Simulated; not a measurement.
# Yb2Zr: one candidate of a structure search

The task: take a trial cell of Yb2Zr to zero force and stress.

Computed with an electronic-structure code (DFT PBE, scalar-relativistic, plane waves, PAW, unless a step's input says otherwise).

## 1. The system as given

Symmetry: Fd-3m, No. 227, cubic system. The conventional cell has a = 8.048 Å, b = 8.048 Å, c = 8.048 Å, α = 90.00°, β = 90.00°, γ = 90.00°. Yb (site symmetry -3m) has 6 Yb at 2.85 Å as nearest neighbours. Zr (site symmetry -43m) has 12 Yb at 3.34 Å and 4 Zr at 3.48 Å as nearest neighbours.

Coordinates:

```xyz
6
Lattice="0.0000 4.0241 4.0241 4.0241 0.0000 4.0241 4.0241 4.0241 0.0000" Properties=species:S:1:pos:R:3 pbc="T T T"
Yb    5.0301    5.0301    5.0301
Yb    5.0301    3.0181    3.0181
Yb    3.0181    3.0181    5.0301
Yb    3.0181    5.0301    3.0181
Zr    0.0000    0.0000    0.0000
Zr    2.0120    2.0120    2.0120
```

The cell is invented: species swapped into a database cell of YIr2 (Fd-3m, No. 227), with Zr on the Y sites and Yb on the Ir sites. Lengths come from tabulated atomic sizes and are only a guess.

## 2. The guess as it stands, on a coarse mesh

input.yaml

```yaml
crystal:
  lattice:
    - [0.0, 4.02408415, 4.02408415]
    - [4.02408415, 0.0, 4.02408415]
    - [4.02408415, 4.02408415, 0.0]
  atoms:
    - { symbol: Yb, position: [0.625, 0.625, 0.625] }
    - { symbol: Yb, position: [0.125, 0.625, 0.625] }
    - { symbol: Yb, position: [0.625, 0.625, 0.125] }
    - { symbol: Yb, position: [0.625, 0.125, 0.625] }
    - { symbol: Zr, position: [0.0, 0.0, 0.0] }
    - { symbol: Zr, position: [0.25, 0.25, 0.25] }
basis:
  ecutwfc: 420
kpoints:
  mp_grid: { grid: [4, 4, 4] }
hamiltonian:
  xc: pbe
scf:
  occupations: { method: gaussian, width: 0.1 }
  lower_state_search: "off"
output:
  forces: true
  stress: true
  eigenvalues: true
```

On the command line:

```
dft run input.yaml --threads 1 --pin off --max-ram 2560MiB --backend cpu --events-out ev --progress --plain --runs-dir out
```

Log, cut to the lines that bear on the results:

```text
[...]
SCF converged after 8 iterations
Free energy (F): -63542.529649 eV
[...]
E sigma→0 (E₀):  -63542.487042 eV
Entropy (-TS):   -0.085215 eV (-14.202 meV/atom)
Fermi energy:    17.252559 eV
[...]
--- Forces (eV/Å), atoms counted from 1 ---
  atom   1  Yb     0.00000000    -0.00000000    -0.00000000
  atom   2  Yb     0.00000000    -0.00000000     0.00000000
  atom   3  Yb     0.00000000     0.00000000     0.00000000
  atom   4  Yb     0.00000000    -0.00000000    -0.00000000
  atom   5  Zr    -0.00000000     0.00000000    -0.00000000
  atom   6  Zr    -0.00000000    -0.00000000     0.00000000
[...]
--- Stress (GPa, compression-positive) ---
       16.548321       0.000000      -0.000000
        0.000000      16.548321       0.000000
        0.000000       0.000000      16.548321
  P = ⅓ Tr σ = 16.5483 GPa (165.483 kbar)
--- Band table (eV; the first three rows and the last of 8) ---
[...]
```

Run time: 6.2 s. Hardware: 1 thread of Intel Xeon, shared host; peak memory 0.46 GiB.

From the probe: pressure 16.5 GPa, largest force 0.00 eV/Å, gap on this mesh none (metal). A cheap, loose relaxation comes first.

[end of part 1 of 3]
